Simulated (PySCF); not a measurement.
**C3H11GeN: runs on many settings**

Aim: see how C3H11GeN (`CC[CH2][GeH2][NH2]`) answers to the choice of functional, basis, grid and SCF options.

Computed with PySCF 2.14.0, with density-fitted response routines of our own, on a single molecule, in the gas phase or a continuum. Atoms are numbered from 0 throughout.

### Step 1. The starting structure

16 atoms, charge 0, multiplicity 1; geometry from: GFN2-xTB.

Bonds of the start (Å): C0–C1 1.52, C1–C2 1.52, C2–Ge3 1.99, Ge3–N4 1.82, C0–H5 1.09, C0–H6 1.09, C0–H7 1.09, C1–H8 1.09, C1–H9 1.09, C2–H10 1.09, C2–H11 1.09, Ge3–H12 1.50, Ge3–H13 1.50, N4–H14 1.01, N4–H15 1.01.

### Step 2. Indirect couplings: PBE0/def2-SVP in tetrahydrofuran

The job: settings as JSON, then the geometry in Å.

```
{"job": {"kind": "j", "xc": "PBE0", "basis": "def2-SVP", "solvent": "tetrahydrofuran", "scf": {"aux": "def2-universal-jkfit"}}, "charge": 0, "multiplicity": 1}
C      2.443069     0.124684    -0.084649
C      0.982475     0.246412     0.332763
C      0.080503    -0.677641    -0.475937
Ge    -1.816539    -0.637611     0.139701
N     -2.626333     0.987752     0.142854
H      2.559613     0.363698    -1.140009
H      3.067137     0.803750     0.492583
H      2.800498    -0.890466     0.076218
H      0.655675     1.282792     0.203010
H      0.889575     0.004177     1.395430
H      0.450188    -1.700732    -0.402751
H      0.124351    -0.402987    -1.532354
H     -2.692988    -1.491297    -0.734988
H     -1.931947    -1.107304     1.563490
H     -2.239341     1.677419     0.771828
H     -2.753538     1.426298    -0.758598
```

With the program's defaults for keys left out, this is: PBE0/def2-SVP indirect spin-spin coupling, non-relativistic, IEF-PCM tetrahydrofuran.

Command:

```console
$ OMP_NUM_THREADS=1 python probes_run.py task.json out
```

This one command runs all jobs of the session in turn.

The program printed:

```text
final grid: 116752 points
cycle   1  E = -2251.7726770488  dE = -4.161e-01  |g| = 5.879e-01  |ddm| = 3.755e+00
cycle   2  E = -2251.7340415171  dE =  3.864e-02  |g| = 7.306e-01  |ddm| = 1.147e+00
cycle   3  E = -2251.8405575681  dE = -1.065e-01  |g| = 5.164e-02  |ddm| = 6.649e-01
cycle   4  E = -2251.8410403147  dE = -4.827e-04  |g| = 2.564e-02  |ddm| = 6.652e-02
cycle   5  E = -2251.8411839718  dE = -1.437e-04  |g| = 4.296e-03  |ddm| = 2.674e-02
cycle   6  E = -2251.8411884784  dE = -4.507e-06  |g| = 1.381e-03  |ddm| = 5.675e-03
cycle   7  E = -2251.8411889556  dE = -4.772e-07  |g| = 1.848e-04  |ddm| = 1.391e-03
cycle   8  E = -2251.8411889646  dE = -9.036e-09  |g| = 3.746e-05  |ddm| = 2.949e-04
cycle   9  E = -2251.8411889651  dE = -4.047e-10  |g| = 1.321e-05  |ddm| = 6.472e-05
converged SCF energy = -2251.8411889651

Indirect spin-spin couplings (Hz)
  i      j    bonds     total        FC       PSO       DSO        SD
  0 C    1 C    1     81.653    81.639    -0.178     0.192         -
  0 C    2 C    2     -3.822    -3.683    -0.175     0.036         -
  0 C    5 H    1    163.710   162.136     0.909     0.665         -
  0 C    6 H    1    166.593   165.007     0.953     0.633         -
  0 C    7 H    1    163.950   162.379     0.906     0.665         -
  0 C    8 H    2     -6.514    -6.566     0.193    -0.141         -
  0 C    9 H    2     -6.520    -6.573     0.194    -0.142         -
  0 C   10 H    3      3.898     3.779     0.015     0.104         -
  0 C   11 H    3      2.537     2.441     0.033     0.064         -
  0 C   12 H    4      2.214     2.450     0.138    -0.374         -
  1 C    2 C    1     81.259    81.275    -0.291     0.275         -
  1 C    4 N    3      0.094     0.082     0.003     0.006     0.003
  1 C    5 H    2     -7.115    -7.208     0.220    -0.127         -
  1 C    6 H    2     -5.746    -5.818     0.226    -0.154         -
  1 C    7 H    2     -7.140    -7.228     0.214    -0.126         -
  1 C    8 H    1    161.703   159.970     0.724     1.008         -
  1 C    9 H    1    160.860   159.115     0.734     1.011         -
  1 C   10 H    2     -7.443    -7.664     0.193     0.029         -
  1 C   11 H    2     -7.109    -7.322     0.185     0.029         -
  1 C   12 H    3      5.676     6.257     0.140    -0.721         -
  1 C   13 H    3      0.500     0.551     0.018    -0.069         -
  2 C    4 N    2     -1.078    -0.893    -0.037     0.047    -0.195
  2 C    5 H    3      3.016     2.834     0.038     0.144         -
  2 C    6 H    3     12.125    12.178     0.279    -0.333         -
  2 C    7 H    3      2.630     2.454     0.044     0.132         -
  2 C    8 H    2     -6.528    -6.779     0.147     0.103         -
  2 C    9 H    2     -6.465    -6.709     0.137     0.107         -
  2 C   10 H    1    163.804   161.563     1.015     1.226         -
  2 C   11 H    1    165.009   162.783     1.001     1.225         -
  2 C   12 H    2     13.034    13.638    -0.018    -0.585         -
  2 C   13 H    2     11.474    12.051     0.001    -0.579         -
  2 C   14 H    3     -1.225    -1.065     0.065    -0.225         -
  2 C   15 H    3     -1.093    -0.976     0.098    -0.215         -
  4 N   10 H    3     -1.435    -1.698    -0.035     0.303    -0.005
  4 N   11 H    3      0.029    -0.007    -0.043     0.089    -0.011
  4 N   12 H    2     -7.350    -7.581    -0.015     0.227     0.019
  4 N   13 H    2     -7.575    -7.798    -0.016     0.220     0.020
  4 N   14 H    1    -86.215   -82.881    -2.644    -0.470    -0.221
  4 N   15 H    1    -86.658   -83.335    -2.642    -0.466    -0.214
  5 H    6 H    2    -12.722   -12.218     2.142    -2.646         -
  5 H    7 H    2    -12.604   -12.159     2.090    -2.535         -
  5 H    8 H    3      2.449     2.391     0.406    -0.348         -
  5 H    9 H    3      9.634    10.380     1.938    -2.684         -
  5 H   11 H    4      0.479    -0.210    -0.844     1.533         -
  5 H   12 H    5     -0.793    -0.109     0.386    -1.071         -
  5 H   13 H    5     -0.443     0.213     0.575    -1.231         -
  6 H    7 H    2    -12.699   -12.197     2.143    -2.644         -
  6 H    8 H    3      2.325     2.267     0.335    -0.278         -
  6 H    9 H    3      2.094     2.050     0.381    -0.337         -
  6 H   10 H    4     -0.370    -0.099     1.074    -1.345         -
  6 H   11 H    4     -0.482    -0.215     1.046    -1.313         -
  6 H   12 H    5     -0.375     0.526     0.602    -1.503         -
  6 H   13 H    5     -0.168     0.088     0.428    -0.684         -
  6 H   15 H    6     -0.235    -0.016     0.387    -0.606         -
  7 H    8 H    3      9.443    10.195     1.930    -2.682         -
  7 H    9 H    3      2.763     2.671     0.374    -0.281         -
  7 H   10 H    4      0.503    -0.234    -0.916     1.653         -
  7 H   12 H    5     -0.767    -0.034     0.387    -1.121         -
  7 H   13 H    5     -0.180     0.003     0.238    -0.421         -
  7 H   14 H    6     -0.274    -0.004     0.425    -0.695         -
  7 H   15 H    6     -0.409    -0.016     0.509    -0.902         -
  8 H    9 H    2    -12.351   -12.457     1.699    -1.593         -
  8 H   10 H    3      9.940    10.507     1.859    -2.427         -
  8 H   11 H    3      3.161     2.700     0.242     0.219         -
  8 H   12 H    4     -2.233    -0.067     0.587    -2.754         -
  8 H   13 H    4     -0.763    -0.053     0.281    -0.991         -
  8 H   14 H    5      0.900     0.034    -1.137     2.003         -
  8 H   15 H    5      0.258     0.006    -0.281     0.533         -
  9 H   10 H    3      2.091     1.709     0.389    -0.008         -
  9 H   11 H    3      9.838    10.405     1.857    -2.424         -
  9 H   12 H    4     -2.068     0.321     0.593    -2.981         -
  9 H   13 H    4      0.847    -0.032    -0.645     1.524         -
  9 H   14 H    5      0.288    -0.005    -0.390     0.682         -
  9 H   15 H    5     -0.573     0.011     0.603    -1.187         -
 10 H   11 H    2    -12.861   -13.502     1.824    -1.183         -
 10 H   12 H    3     -1.335    -0.649     0.181    -0.868         -
 10 H   13 H    3     -1.001    -0.400     0.162    -0.763         -
 10 H   14 H    4     -1.452    -0.228     0.813    -2.037         -
 10 H   15 H    4     -1.455    -0.242     0.807    -2.019         -
 11 H   12 H    3     -0.558    -0.055     0.103    -0.607         -
 11 H   13 H    3      2.868     5.787     1.028    -3.947         -
 11 H   14 H    4     -0.465     0.074     0.461    -0.999         -
 12 H   13 H    2      0.831     4.699     0.693    -4.561         -
 12 H   14 H    3      5.643     8.670     1.542    -4.569         -
 12 H   15 H    3     -0.145     0.321     0.295    -0.761         -
 13 H   14 H    3     -0.103     0.334     0.262    -0.699         -
 13 H   15 H    3      5.703     8.705     1.546    -4.548         -
 14 H   15 H    2     -7.304    -8.168     4.435    -3.571         -
```

Wall time 61 s (1 thread, shared host).

The basis is not made for couplings: without tight functions at the nuclei these values are rough.

Couplings of 1 Hz or more, nine at most for each number of bonds, with means over like pairs (isotopes 13C, 1H, 15N):

```
   pair  bonds  J (Hz)  Fermi contact (Hz)  dihedral (°)
  C0–H5      1   164.8               163.2             –
 C2–H10      1   164.4               162.2             –
  C1–H8      1   161.3               159.5             –
 N4–H14      1   -86.4               -83.1             –
  C0–C1      1    81.7                81.6             –
  C1–C2      1    81.3                81.3             –
H10–H11      2   -12.9               -13.5             –
  H5–H6      2   -12.7               -12.2             –
  H8–H9      2   -12.4               -12.5             –
 C2–H12      2    12.3                12.8             –
 N4–H12      2    -7.5                -7.7             –
H14–H15      2    -7.3                -8.2             –
 C1–H10      2    -7.3                -7.5             –
  C1–H5      2    -6.7                -6.8             –
  C0–H8      2    -6.5                -6.6             –
 H8–H10      3     9.9                10.5           176
  C2–H5      3     5.9                 5.8             –
  H5–H8      3     4.8                 5.0             –
 C0–H10      3     3.2                 3.1            55
 C1–H12      3     3.1                 3.4             –
H12–H14      3     2.8                 4.5             –
 H8–H11      3     2.6                 2.2            59
 C2–H14      3    -1.2                -1.0           -64
 H8–H13      4    -1.4                 0.1             –
 C0–H12      4     1.1                 1.2             –
```

Where two rows join the same classes of atoms, they are the two kinds of pair (J and J′ of an AA′XX′ pattern), each a mean over its own pairs alone.

The spin-dipole term was solved for some atoms only; pairs without it lack that part.

The response was solved for the nuclei of C, H, N alone, so couplings that need other nuclei can be missing.

Quadrupole couplings from the field gradients of the same density:

```
atom  isotope  eQq/h (MHz)     η
 Ge3     73Ge        -26.5  0.20
  N4      14N       -4.175  0.20
```

### Step 3. NMR shieldings: B3LYP/6-31G* in dichloromethane

Same as in step 2 but for these lines:

```diff
@@ -1,2 +1,2 @@
-{"job": {"kind": "j", "xc": "PBE0", "basis": "def2-SVP", "solvent": "tetrahydrofuran", "scf": {"aux": "def2-universal-jkfit"}}, "charge": 0, "multiplicity": 1}
+{"job": {"kind": "nmr", "xc": "B3LYP", "basis": "6-31G*", "solvent": "dichloromethane", "pop": false, "scf": {"conv": 1e-07}}, "charge": 0, "multiplicity": 1}
 C      2.443069     0.124684    -0.084649
```

With the program's defaults for keys left out, this is: GIAO B3LYP/6-31G* NMR shielding, non-relativistic, IEF-PCM dichloromethane.

The program printed:

```text
final grid: 116752 points
cycle   1  E = -2252.3594223911  dE = -3.665e-01  |g| = 7.083e-01  |ddm| = 3.387e+00
cycle   2  E = -2252.2760400972  dE =  8.338e-02  |g| = 9.466e-01  |ddm| = 1.330e+00
cycle   3  E = -2252.4566891550  dE = -1.806e-01  |g| = 7.533e-02  |ddm| = 8.092e-01
cycle   4  E = -2252.4577939688  dE = -1.105e-03  |g| = 3.126e-02  |ddm| = 8.558e-02
cycle   5  E = -2252.4580081388  dE = -2.142e-04  |g| = 5.831e-03  |ddm| = 3.134e-02
cycle   6  E = -2252.4580164143  dE = -8.275e-06  |g| = 2.066e-03  |ddm| = 7.423e-03
cycle   7  E = -2252.4580174707  dE = -1.056e-06  |g| = 2.208e-04  |ddm| = 1.859e-03
cycle   8  E = -2252.4580174838  dE = -1.317e-08  |g| = 4.903e-05  |ddm| = 3.291e-04
converged SCF energy = -2252.4580174838

GIAO shielding tensors (ppm)
atom      isotropic    diamagn.    paramagn.     s11        s22        s33       span
  0 C      173.115     246.412     -73.297    160.605    166.529    192.211     31.606
  1 C      170.057     243.923     -73.866    161.380    170.251    178.540     17.160
  2 C      166.569     244.744     -78.176    151.455    165.443    182.808     31.353
  3 Ge    1559.309    2758.622   -1199.313   1415.603   1584.929   1677.394    261.792
  4 N      264.960     317.186     -52.226    240.793    261.243    292.842     52.049
  5 H       31.574      30.229       1.345     27.872     30.043     36.806      8.934
  6 H       31.202      29.426       1.776     26.713     28.872     38.021     11.308
  7 H       31.502      30.089       1.413     27.767     29.942     36.798      9.031
  8 H       30.788      32.132      -1.344     24.975     32.399     34.990     10.015
  9 H       30.846      31.715      -0.869     25.051     32.086     35.402     10.351
 10 H       31.761      30.995       0.766     26.753     31.426     37.103     10.350
 11 H       31.469      31.298       0.171     26.947     31.426     36.033      9.086
 12 H       27.761      29.747      -1.986     20.481     23.171     39.631     19.149
 13 H       27.947      30.574      -2.627     20.966     23.534     39.340     18.374
 14 H       32.618      30.468       2.150     24.441     29.297     44.117     19.675
 15 H       33.010      29.958       3.051     25.003     28.744     45.283     20.280
```

Run time: 30 s. Hardware: 1 thread, shared host.

No reference compound was run at this level, so shieldings alone are listed. Atoms listed in one row are averaged.

```
     atoms                             environment  σ (ppm)
        C2                    sp3 CH2 bonded to Ge    166.6
        C1                                 sp3 CH2    170.1
        C0                           methyl carbon    173.1
  H12, H13  hydrogen on a germanium bonded to C, N    27.85
    H8, H9                  hydrogen on an sp3 CH2    30.82
H5, H6, H7             hydrogen on a methyl carbon    31.43
  H10, H11     hydrogen on an sp3 CH2 bonded to Ge    31.61
  H14, H15     hydrogen on a nitrogen bonded to Ge    32.81
       Ge3           germanium bonded to C, N, 2 H     1559
        N4              nitrogen bonded to Ge, 2 H    265.0
```

### Step 4. Shielding tensors: PBE/aug-cc-pVDZ

Same as in step 3 but for these lines:

```diff
@@ -1,2 +1,2 @@
-{"job": {"kind": "nmr", "xc": "B3LYP", "basis": "6-31G*", "solvent": "dichloromethane", "pop": false, "scf": {"conv": 1e-07}}, "charge": 0, "multiplicity": 1}
+{"job": {"kind": "nmr", "xc": "PBE", "basis": "aug-cc-pVDZ", "pop": false}, "charge": 0, "multiplicity": 1}
 C      2.443069     0.124684    -0.084649
```

Level: GIAO PBE/aug-cc-pVDZ NMR shielding, non-relativistic, gas phase.

The program printed:

```text
coarse grid: 55272 points
cycle   1  E = -2251.9826571600  dE = -3.790e-01  |g| = 7.489e-01  |ddm| = 1.011e+01
cycle   2  E = -2251.6464363353  dE =  3.362e-01  |g| = 1.354e+00  |ddm| = 3.913e+00
cycle   3  E = -2252.1156952221  dE = -4.693e-01  |g| = 1.612e-01  |ddm| = 2.571e+00
cycle   4  E = -2252.1210923468  dE = -5.397e-03  |g| = 6.952e-02  |ddm| = 4.494e-01
cycle   5  E = -2252.1222396417  dE = -1.147e-03  |g| = 1.940e-02  |ddm| = 1.755e-01
cycle   6  E = -2252.1223339001  dE = -9.426e-05  |g| = 6.636e-03  |ddm| = 5.390e-02
cycle   7  E = -2252.1223455359  dE = -1.164e-05  |g| = 9.044e-04  |ddm| = 1.532e-02
cycle   8  E = -2252.1223457320  dE = -1.962e-07  |g| = 3.061e-04  |ddm| = 2.857e-03
final grid: 116752 points
cycle   9  E = -2252.1222882115  dE = -2.748e-07  |g| = 4.742e-04  |ddm| = 3.202e-02
cycle  10  E = -2252.1222881302  dE =  8.128e-08  |g| = 7.368e-04  |ddm| = 2.888e-03
cycle  11  E = -2252.1222882699  dE = -1.397e-07  |g| = 1.061e-04  |ddm| = 1.657e-03
cycle  12  E = -2252.1222882726  dE = -2.673e-09  |g| = 2.235e-05  |ddm| = 2.179e-04
cycle  13  E = -2252.1222882727  dE = -1.032e-10  |g| = 6.615e-06  |ddm| = 5.054e-05
converged SCF energy = -2252.1222882727

GIAO shielding tensors (ppm)
atom      isotropic    diamagn.    paramagn.     s11        s22        s33       span
  0 C      174.060     194.413     -20.352    160.915    165.769    195.496     34.581
  1 C      168.702     183.090     -14.388    158.879    168.956    178.270     19.391
  2 C      165.139     196.360     -31.221    150.025    162.257    183.136     33.111
  3 Ge    1532.785    2759.174   -1226.389   1385.098   1544.585   1668.672    283.574
  4 N      266.719     285.720     -19.001    246.611    262.657    290.888     44.277
  5 H       30.821      27.011       3.809     27.278     29.057     36.126      8.848
  6 H       30.250      28.375       1.876     25.737     27.686     37.328     11.592
  7 H       30.757      27.340       3.417     27.169     28.973     36.130      8.961
  8 H       29.938      24.425       5.513     24.327     31.604     33.884      9.557
  9 H       30.179      25.934       4.245     24.600     31.364     34.572      9.972
 10 H       30.915      29.353       1.562     26.379     30.561     35.806      9.427
 11 H       30.689      26.651       4.038     26.471     30.633     34.964      8.494
 12 H       26.716      24.386       2.330     19.627     22.255     38.267     18.640
 13 H       26.980      25.307       1.673     20.185     22.754     38.002     17.818
 14 H       31.880      29.054       2.826     24.336     28.584     42.719     18.383
 15 H       32.416      31.014       1.402     25.037     27.978     44.232     19.196
```

Run time: 2.2 min. Hardware: 1 thread, shared host.

This run: σ C2 165.1, C1 168.7, C0 174.1, Ge3 1533, H12 26.85, H8 30.06 ppm (means over like atoms).

### Step 5. NMR shieldings: CAM-B3LYP/6-311G**

Same as in step 4 but for these lines:

```diff
@@ -1,2 +1,2 @@
-{"job": {"kind": "nmr", "xc": "PBE", "basis": "aug-cc-pVDZ", "pop": false}, "charge": 0, "multiplicity": 1}
+{"job": {"kind": "nmr", "xc": "CAM-B3LYP", "basis": "6-311G**", "pop": false, "scf": {"guess": "1e", "max_cycle": 98}}, "charge": 0, "multiplicity": 1}
 C      2.443069     0.124684    -0.084649
```

With the program's defaults for keys left out, this is: GIAO CAM-B3LYP/6-311G** NMR shielding, non-relativistic, gas phase.

The program printed:

```text
final grid: 116752 points
cycle   1  E = -1718.1586821062  dE =  2.481e+02  |g| = 3.054e+01  |ddm| = 1.194e+02
cycle   2  E = -1927.7142020984  dE = -2.096e+02  |g| = 2.588e+01  |ddm| = 1.209e+02
cycle   3  E = -2214.2706528046  dE = -2.866e+02  |g| = 1.068e+01  |ddm| = 6.474e+01
cycle   4  E = -2201.8298248883  dE =  1.244e+01  |g| = 1.044e+01  |ddm| = 3.443e+01
cycle   5  E = -2229.0380129446  dE = -2.721e+01  |g| = 7.049e+00  |ddm| = 3.305e+01
cycle   6  E = -2198.2923281642  dE =  3.075e+01  |g| = 9.491e+00  |ddm| = 2.878e+01
cycle   7  E = -2228.6911267376  dE = -3.040e+01  |g| = 6.747e+00  |ddm| = 1.666e+01
cycle   8  E = -2252.0943035470  dE = -2.340e+01  |g| = 1.565e+00  |ddm| = 1.576e+01
cycle   9  E = -2252.1790895007  dE = -8.479e-02  |g| = 1.466e+00  |ddm| = 2.355e+00
cycle  10  E = -2252.7117608633  dE = -5.327e-01  |g| = 3.092e-01  |ddm| = 1.608e+00
cycle  11  E = -2252.7302770751  dE = -1.852e-02  |g| = 1.518e-01  |ddm| = 3.881e-01
cycle  12  E = -2252.7335760490  dE = -3.299e-03  |g| = 4.970e-02  |ddm| = 1.176e-01
cycle  13  E = -2252.7340213524  dE = -4.453e-04  |g| = 6.473e-03  |ddm| = 3.909e-02
cycle  14  E = -2252.7340333637  dE = -1.201e-05  |g| = 3.799e-03  |ddm| = 1.051e-02
cycle  15  E = -2252.7340361702  dE = -2.807e-06  |g| = 7.281e-04  |ddm| = 3.723e-03
cycle  16  E = -2252.7340363688  dE = -1.986e-07  |g| = 1.800e-04  |ddm| = 1.251e-03
cycle  17  E = -2252.7340363841  dE = -1.528e-08  |g| = 6.724e-05  |ddm| = 3.825e-04
cycle  18  E = -2252.7340363857  dE = -1.541e-09  |g| = 2.315e-05  |ddm| = 9.926e-05
cycle  19  E = -2252.7340363859  dE = -2.055e-10  |g| = 7.021e-06  |ddm| = 3.573e-05
converged SCF energy = -2252.7340363859

GIAO shielding tensors (ppm)
atom      isotropic    diamagn.    paramagn.     s11        s22        s33       span
  0 C      168.253     242.937     -74.685    153.725    160.423    190.610     36.885
  1 C      165.571     244.337     -78.766    156.627    166.070    174.017     17.390
  2 C      162.650     247.083     -84.433    147.650    161.015    179.284     31.635
  3 Ge    1382.907    2754.734   -1371.827   1220.572   1415.035   1513.115    292.543
  4 N      276.562     322.823     -46.261    243.588    272.615    313.484     69.896
  5 H       31.213      29.719       1.494     27.340     29.533     36.767      9.427
  6 H       30.800      29.020       1.780     26.104     28.199     38.097     11.994
  7 H       31.164      29.632       1.532     27.311     29.415     36.765      9.454
  8 H       30.609      32.623      -2.014     24.754     32.103     34.970     10.216
  9 H       30.723      32.217      -1.494     24.942     31.777     35.449     10.507
 10 H       31.559      31.969      -0.410     26.787     31.113     36.777      9.990
 11 H       31.292      32.234      -0.942     26.821     31.110     35.945      9.124
 12 H       27.399      29.122      -1.722     20.347     22.753     39.099     18.752
 13 H       27.596      29.887      -2.291     20.907     23.140     38.741     17.834
 14 H       32.422      32.360       0.062     24.523     28.854     43.888     19.365
 15 H       32.821      31.812       1.009     25.084     28.167     45.212     20.128
```

Wall time 1.7 min (1 thread, shared host).

Despite a poor start guess, the SCF converged in 19 cycles.

In short: σ C2 162.6, C1 165.6, C0 168.3, Ge3 1383, H12 27.50, H8 30.67 ppm (means over like atoms).

[end of part 1 of 2]
